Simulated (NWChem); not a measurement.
```json
[
 {"": "A", "SMILES": "ClI", "formula": "ICl", "geometry optimised at": "PBE-D3(BJ)/def2-SVP"},
 {"": "B", "SMILES": "[Cl][Rb]", "formula": "RbCl", "geometry optimised at": "PBE0/def2-SVP"},
 {"": "C", "SMILES": "[Cl][AlH][I]", "formula": "AlHICl", "geometry optimised at": "PBE0/def2-SVP"},
 {"": "D", "SMILES": "FC(Br)(F)F", "formula": "CBrF3", "geometry optimised at": "PBE-D3(BJ)/def2-SVP"}
]
```

Problem. Rank by lowest singlet excitation energy, lowest first, as NWChem gives it at Hartree-Fock/def2-SVPD, CIS; def2 core potentials past Kr.

Solution. A (2.91 eV), B (5.58 eV), C (6.28 eV), D (6.80 eV)
